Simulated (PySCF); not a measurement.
# CoN3H6: ligand-field states

Aim: compute the ligand-field states of CoN3H6.

Computed with PySCF 2.14.0 and routines of our own; the level stands in each step. Atoms count from 0.

## Step 1: The system as given

10 atoms, charge 0, states of the metal's open shell are computed; geometry from: model start, shaken.

## Step 2: Optimising the geometry at PBE0-D3(BJ)/def2-TZVP

The job: settings as JSON, then the geometry in Å.

```
{"job": {"xc": "PBE0", "basis": "def2-TZVP", "d3": "d3bj", "grid": 1, "maxiter": 45, "kind": "geom"}, "charge": 0, "metal": "Co", "open_shell": "d6"}
Co     0.000020     0.004480    -0.004110
N      1.776640    -0.006820    -0.014870
H      2.390900     0.840100    -0.007380
H      2.380690    -0.812650     0.005350
N     -0.893420     1.536230    -0.000440
H     -1.894710     1.639640    -0.006860
H     -0.513380     2.460460    -0.027630
N     -0.898530    -1.569200     0.004070
H     -0.482510    -2.482600    -0.037750
H     -1.913220    -1.660530     0.001700
```

Command:

```bash
$ OMP_NUM_THREADS=1 python lf_run.py task.json out
```

This one command runs all jobs of the session in turn.

What it wrote:

```text
step   0  E = -1550.28225876  max force = 0.038325
step   1  E = -1550.28542694  max force = 0.004993
step   2  E = -1550.28552399  max force = 0.001383
step   3  E = -1550.28555727  max force = 0.000568
step   4  E = -1550.28556485  max force = 0.000422
optimisation converged
```

It took 88 s on 1 thread of Arm Neoverse V2, shared host; peak memory 0.67 GiB.

Along the way:

```
step  energy from step 0 (eV)  largest force component (eV/Å)
   0                   0.0000                          1.9708
   1                  -0.0862                          0.2568
   2                  -0.0889                          0.0711
   3                  -0.0898                          0.0292
   4                  -0.0900                          0.0217
```

Close pairs (by a distance rule), those that changed most:

```
  bond  before (Å)  after (Å)  change (Å)
Co0–N4       1.773      1.821      +0.048
Co0–N1       1.777      1.821      +0.044
 N1–H2       1.046      1.009      -0.037
 N7–H9       1.019      1.009      -0.010
 N4–H6       1.000      1.009      +0.009
Co0–N7       1.812      1.820      +0.008
 N7–H8       1.005      1.009      +0.005
 N4–H5       1.007      1.009      +0.003
```

The end geometry:

```xyz
10
CoH6N3
Co   -0.0049   -0.0063   -0.0050
N     1.8158    0.0023   -0.0097
H     2.3904    0.8321   -0.0097
H     2.3997   -0.8207    0.0024
N    -0.9204    1.5676   -0.0034
H    -1.9261    1.6520   -0.0127
H    -0.4986    2.4843   -0.0172
N    -0.9097   -1.5852   -0.0003
H    -0.4792   -2.4977   -0.0297
H    -1.9146   -1.6792   -0.0027
```

```
                         at the end point                value
  point group (found at 0.08 Å tolerance)                  D3h
rotational constants (GHz, main isotopes)  5.677, 5.669, 2.836
                        dipole moment (D)                 0.06
                                     ⟨S²⟩                6.023
```

## Step 3: Ligand-field states: state-averaged CASSCF

The job: settings as JSON, then the geometry in Å.

```
{"job": {"kind": "lf", "basis": {"metal": "x2c-TZVPall", "ligand": "x2c-SVPall"}, "nevpt": true}, "charge": 0, "metal": "Co", "open_shell": "d6"}
Co     0.000000     0.000000     0.000000
N      1.820422     0.000009     0.000000
H      2.399822     0.826276     0.000000
H      2.399830    -0.826252    -0.000000
N     -0.910219     1.576527     0.000000
H     -1.915487     1.665169     0.000000
H     -0.484360     2.491440     0.000000
N     -0.910203    -1.576536    -0.000000
H     -0.484335    -2.491445    -0.000000
H     -1.915470    -1.665188    -0.000000
```

Method: state-averaged CASSCF of the metal d shell, SC-NEVPT2 on the averaged canonical orbitals, state-interaction spin-orbit coupling.

What it wrote:

```text
basis functions 120, electrons 54, active (6e, 5o)
stage 1: DIIS on the effective Fock matrix, level shift 0.30
cycle   1  E = -1550.9164310662  dE = -1.551e+03  max|g| = 3.605e+00
cycle   2  E = -1555.5094822016  dE = -4.593e+00  max|g| = 2.145e+00
cycle   3  E = -1557.1374148944  dE = -1.628e+00  max|g| = 2.089e+00
cycle   4  E = -1558.2901568755  dE = -1.153e+00  max|g| = 2.838e-01
cycle   5  E = -1558.4155984821  dE = -1.254e-01  max|g| = 1.543e-01
cycle   6  E = -1558.4229749679  dE = -7.376e-03  max|g| = 1.690e-01
cycle   7  E = -1558.2840829269  dE =  1.389e-01  max|g| = 3.160e-01
cycle   8  E = -1557.7997877333  dE =  4.843e-01  max|g| = 7.058e-01
cycle   9  E = -1557.3182996224  dE =  4.815e-01  max|g| = 1.027e+00
cycle  10  E = -1556.7485423185  dE =  5.698e-01  max|g| = 1.259e+00
cycle  11  E = -1556.3580395323  dE =  3.905e-01  max|g| = 1.405e+00
cycle  12  E = -1556.0902231310  dE =  2.678e-01  max|g| = 1.443e+00
cycle  13  E = -1555.8335636614  dE =  2.567e-01  max|g| = 1.441e+00
cycle  14  E = -1555.3921431426  dE =  4.414e-01  max|g| = 1.591e+00
cycle  15  E = -1555.1876477744  dE =  2.045e-01  max|g| = 1.666e+00
stage 2: quasi-Newton rotations from the point of smallest gradient
cycle  17  E = -1558.4197547700  dE = -4.156e-03  max|g| = 2.173e-01
cycle  18  E = -1558.4585687668  dE = -3.881e-02  max|g| = 6.889e-02
cycle  19  E = -1558.4623711887  dE = -3.802e-03  max|g| = 2.353e-02
cycle  20  E = -1558.4627494831  dE = -3.783e-04  max|g| = 1.756e-03
cycle  21  E = -1558.4627556284  dE = -6.145e-06  max|g| = 3.317e-04
cycle  22  E = -1558.4627559785  dE = -3.502e-07  max|g| = 9.717e-05
cycle  23  E = -1558.4627559989  dE = -2.034e-08  max|g| = 3.255e-05
cycle  24  E = -1558.4627560017  dE = -2.793e-09  max|g| = 1.224e-05
cycle  25  E = -1558.4627560019  dE = -2.237e-10  max|g| = 3.516e-06
converged average energy = -1558.4627560019

 mult deg   label        CASSCF/cm-1   NEVPT2/cm-1
   5   1   5A1'                0.0           0.0
   5   2   5E''             3217.7        9968.3
   5   2   5E'              8793.1       13118.8
   3   2   3E'             22166.8       20831.0
   3   1   3A2''           22356.2       22138.6
   3   1   3A2'            25085.6       22952.8
   3   1   3A1''           22791.8       23143.0
   3   1   3A1'            27514.2       25289.2
   3   2   3E'             24026.0       26267.0
   3   2   3E''            26043.4       27426.8
   3   2   3E'             25989.6       27675.0
   3   2   3E''            28830.1       28523.3
   3   1   3A1''           28891.4       28896.3
   1   1   1A1'            31265.1       29313.8
   1   1   1A2'            31391.7       29342.5
   3   2   3E''            24433.1       29541.6
   3   1   3A2'            27251.7       29542.2
   3   2   3E''            25640.6       29780.4
   3   1   3A2''           28379.6       30029.1
   3   2   3E''            30197.8       30903.4
   1   1   1A1'            33428.9       31894.0
   1   2   1E''            33872.3       33475.6
   1   1   1A2''           36618.2       33673.2
   1   1   1A1''           36345.7       34085.8
   1   2   1E'             34981.6       34740.2
   3   2   3E'             33559.5       34924.8
   3   2   3E'             32768.0       35102.1
   1   1   1A1'            38830.0       37018.9
   3   1   3A2''           34676.8       38134.9
   1   2   1E'             37965.6       38269.2
   1   2   1E'             36417.9       38547.1
   3   1   3A1''           34800.9       39073.5
   1   2   1E''            34903.0       39378.6
   3   1   3A2'            32198.5       39458.5
   3   1   3A1'            40275.3       40048.6
   1   1   1A1''           45373.3       40088.3
   3   2   3E'             40130.5       40207.1
   1   1   1A2''           45003.2       40354.0
   3   2   3E''            39877.0       40738.1
   1   1   1A1''           37414.6       41557.2
   1   1   1A2''           36826.0       42108.3
   1   2   1E''            39305.0       42429.6
   1   2   1E'             41234.7       44264.7
   1   2   1E'             42316.1       44340.1
   1   1   1A1'            49974.5       45909.3
   1   2   1E''            47140.2       46753.3
   1   1   1A1'            42851.0       48227.0
   1   2   1E'             52683.1       50600.6
   3   1   3A2'            59400.6       52407.4
   1   1   1A2'            56733.6       54329.8
   3   1   3A1''           58320.8       55299.8
   3   1   3A2''           58265.3       55409.6
   3   2   3E'             61358.4       56439.5
   1   2   1E''            56870.7       56446.7
   3   2   3E''            61087.5       59270.2
   1   1   1A1'            67312.5       59936.1
   1   2   1E'             67608.6       60956.1
   3   2   3E''            66794.0       61069.8
   1   2   1E''            68509.1       62112.2
   1   2   1E'             71121.8       67294.9

spin-orbit levels / cm-1
      0.00  x1  5A1' 1.00
      8.12  x2  5A1' 1.00
     32.24  x2  5A1' 1.00
   9713.74  x1  5E'' 0.99
   9713.75  x1  5E'' 0.99
   9842.26  x2  5E'' 0.99
   9980.46  x2  5E'' 0.99
  10117.96  x1  5E'' 0.99
  10130.45  x1  5E'' 0.99
  10270.35  x2  5E'' 1.00
  12655.18  x2  5E' 1.00
  12931.68  x1  5E' 0.99
  12932.17  x1  5E' 0.99
  13182.03  x2  5E' 0.99
  13410.90  x2  5E' 0.99
  13622.08  x1  5E' 0.99
  13622.28  x1  5E' 0.99
  20805.86  x2  3E' 0.97
  20815.21  x1  3E' 0.98
  20817.94  x1  3E' 0.97
  20846.30  x2  3E' 1.00
  22161.41  x2  3A2'' 0.96
  22171.00  x1  3A2'' 0.96
  22800.41  x1  3A2' 0.96
  22914.03  x2  3A2' 0.96
  23165.41  x1  3A1'' 0.97
  23189.04  x2  3A1'' 0.96
  25249.58  x2  3A1' 0.95
  25269.66  x1  3A1' 0.98
  26023.11  x2  3E' 0.89 3E'' 0.05 3E' 0.04
```

It took 8.5 s on 1 thread of Arm Neoverse V2, shared host; peak memory 0.34 GiB.

From this job:

```
             quantity     value
spin-orbit constant ζ  506 cm⁻¹
```

Powder susceptibility:

```
T (K)  χT (cm³ K/mol)  μ(eff)
    2           1.093    2.96
    5           2.210    4.20
   10           2.746    4.69
   20           3.005    4.90
   30           3.081    4.96
   50           3.127    5.00
   75           3.143    5.01
  100           3.149    5.02
  150           3.155    5.02
  200           3.159    5.03
  250           3.162    5.03
  300           3.166    5.03
```

Orbitals, density, ELF and potential are computed afterwards from the orbital file.

The spin density lies nearest to Co0 88 %.

## Step 4: Ligand-field states: state-averaged CASSCF (basis x2c-TZVPall)

Settings changed since step 3:

```diff
@@ -1,2 +1,2 @@
-{"job": {"kind": "lf", "basis": {"metal": "x2c-TZVPall", "ligand": "x2c-SVPall"}, "nevpt": true}, "charge": 0, "metal": "Co", "open_shell": "d6"}
+{"job": {"kind": "lf", "basis": "x2c-TZVPall", "nevpt": true}, "charge": 0, "metal": "Co", "open_shell": "d6"}
 Co     0.000000     0.000000     0.000000
```

With the program's defaults for keys left out, this is: state-averaged CASSCF of the metal d shell, SC-NEVPT2 on the averaged canonical orbitals, state-interaction spin-orbit coupling.

What it wrote:

```text
basis functions 177, electrons 54, active (6e, 5o)
stage 1: DIIS on the effective Fock matrix, level shift 0.30
cycle   1  E = -1550.5002934815  dE = -1.551e+03  max|g| = 3.503e+00
cycle   2  E = -1555.6087188555  dE = -5.108e+00  max|g| = 2.000e+00
cycle   3  E = -1557.2954397638  dE = -1.687e+00  max|g| = 2.101e+00
cycle   4  E = -1558.1367907530  dE = -8.414e-01  max|g| = 5.394e-01
cycle   5  E = -1558.5990860262  dE = -4.623e-01  max|g| = 8.953e-02
cycle   6  E = -1558.5958294204  dE =  3.257e-03  max|g| = 2.067e-01
cycle   7  E = -1558.4634116188  dE =  1.324e-01  max|g| = 3.432e-01
cycle   8  E = -1558.3028152262  dE =  1.606e-01  max|g| = 4.294e-01
cycle   9  E = -1558.1186071430  dE =  1.842e-01  max|g| = 5.530e-01
cycle  10  E = -1558.2986273994  dE = -1.800e-01  max|g| = 4.372e-01
cycle  11  E = -1557.7458571435  dE =  5.528e-01  max|g| = 8.230e-01
cycle  12  E = -1558.0091994766  dE = -2.633e-01  max|g| = 6.395e-01
cycle  13  E = -1558.2358146409  dE = -2.266e-01  max|g| = 3.583e-01
cycle  14  E = -1558.3455867711  dE = -1.098e-01  max|g| = 2.782e-01
cycle  15  E = -1558.4348531736  dE = -8.927e-02  max|g| = 2.084e-01
stage 2: quasi-Newton rotations from the point of smallest gradient
cycle  17  E = -1558.6497752728  dE = -5.069e-02  max|g| = 7.454e-02
cycle  18  E = -1558.6540494359  dE = -4.274e-03  max|g| = 5.963e-02
cycle  19  E = -1558.6630803412  dE = -9.031e-03  max|g| = 1.140e-02
cycle  20  E = -1558.6633884724  dE = -3.081e-04  max|g| = 4.147e-03
cycle  21  E = -1558.6634711655  dE = -8.269e-05  max|g| = 1.798e-03
cycle  22  E = -1558.6634770471  dE = -5.882e-06  max|g| = 4.540e-04
cycle  23  E = -1558.6634776868  dE = -6.397e-07  max|g| = 2.023e-04
cycle  24  E = -1558.6634777398  dE = -5.301e-08  max|g| = 5.654e-05
cycle  25  E = -1558.6634777433  dE = -3.490e-09  max|g| = 1.050e-05
cycle  26  E = -1558.6634777435  dE = -1.683e-10  max|g| = 1.692e-06
converged average energy = -1558.6634777435

 mult deg   label        CASSCF/cm-1   NEVPT2/cm-1
   5   1   5A1'                0.0           0.0
   5   2   5E''             3123.8        9472.5
   5   2   5E'              9056.8       13174.5
   3   2   3E'             22249.0       20831.5
   3   1   3A2''           22395.2       22173.6
   3   1   3A2'            25161.3       22979.1
   3   1   3A1''           22770.4       23052.9
   3   1   3A1'            27639.5       25301.6
   3   2   3E'             24026.5       26437.9
   3   2   3E'             25923.8       26826.2
   3   2   3E''            25982.5       27400.8
   3   1   3A1''           29031.3       28791.0
   3   2   3E''            24397.3       29056.7
   3   2   3E''            25624.7       29082.8
   1   1   1A1'            31343.3       29323.4
   3   2   3E''            28978.9       29326.0
   1   1   1A2'            31457.2       29343.4
   3   1   3A2'            27380.9       29585.1
   3   1   3A2''           28488.5       29779.4
   3   2   3E''            30409.7       29911.1
   1   1   1A1'            33539.0       31992.7
   1   2   1E''            33969.3       33504.9
   1   1   1A1''           36532.6       34682.4
   1   2   1E'             35084.9       34694.8
   3   2   3E'             33854.5       34985.8
   3   2   3E'             33056.2       35093.0
   1   1   1A1'            38992.9       37018.0
   1   1   1A2''           36889.9       37071.8
   3   1   3A2''           34792.1       37765.3
   1   2   1E'             38176.8       38240.5
   1   1   1A2''           36835.1       38556.7
   3   1   3A2'            32164.2       38566.9
   1   2   1E'             36513.7       38586.7
   3   1   3A1''           34909.2       38634.7
   1   2   1E''            34897.2       38895.0
   1   1   1A1''           45422.1       39818.3
   1   1   1A2''           45049.4       40055.4
   3   1   3A1'            40602.3       40122.3
   3   2   3E'             40441.5       40230.1
   3   2   3E''            39982.9       40452.5
   1   1   1A1''           37479.8       40786.6
   1   2   1E''            39444.1       42147.6
   1   2   1E'             41214.2       43418.3
   1   2   1E'             42287.0       43897.1
   1   1   1A1'            50456.1       46321.8
   1   2   1E''            47268.5       46430.1
   1   1   1A1'            42747.1       47439.1
   1   2   1E'             52882.0       50373.0
   3   1   3A2'            59608.3       52303.2
   1   1   1A2'            57121.1       54382.5
   3   1   3A1''           58426.0       54967.0
   3   1   3A2''           58379.6       55065.0
   1   2   1E''            57111.7       56179.7
   3   2   3E'             61647.1       56301.2
   3   2   3E''            61242.8       59009.5
   1   1   1A1'            67624.1       59897.1
   1   2   1E'             67843.2       60840.1
   3   2   3E''            67388.7       61262.1
   1   2   1E''            68918.7       62232.5
   1   2   1E'             71457.7       67161.5

spin-orbit levels / cm-1
      0.00  x1  5A1' 1.00
      8.49  x2  5A1' 1.00
     33.72  x2  5A1' 1.00
   9221.60  x2  5E'' 0.99
   9352.15  x2  5E'' 0.99
   9490.61  x2  5E'' 0.99
   9626.33  x1  5E'' 0.99
   9640.32  x1  5E'' 0.99
   9777.32  x2  5E'' 1.00
  12710.03  x2  5E' 1.00
  12984.42  x1  5E' 0.99
  12984.95  x1  5E' 0.99
  13235.26  x2  5E' 0.99
  13466.22  x2  5E' 0.99
  13680.60  x1  5E' 0.99
  13680.83  x1  5E' 0.99
  20803.21  x2  3E' 0.97
  20815.23  x1  3E' 0.96
  20817.89  x1  3E' 0.97
  20847.75  x2  3E' 1.00
  22187.99  x2  3A2'' 0.95
  22209.36  x1  3A2'' 0.96
  22832.06  x1  3A2' 0.96
  22943.94  x2  3A2' 0.96
  23082.93  x1  3A1'' 0.96
  23105.46  x2  3A1'' 0.95
  25256.73  x2  3A1' 0.95
  25267.44  x1  3A1' 0.97
  26053.54  x2  3E' 0.71 3E' 0.21 3E'' 0.07
  26386.38  x2  3E' 0.95
```

Wall time 11 s (1 thread of Arm Neoverse V2, shared host); peak memory 0.45 GiB.

In short:

```
             quantity     value
spin-orbit constant ζ  507 cm⁻¹
```

Powder susceptibility:

```
T (K)  χT (cm³ K/mol)  μ(eff)
    2           1.050    2.90
   20           3.003    4.90
  100           3.157    5.02
  300           3.175    5.04
```

[end of part 1 of 2]
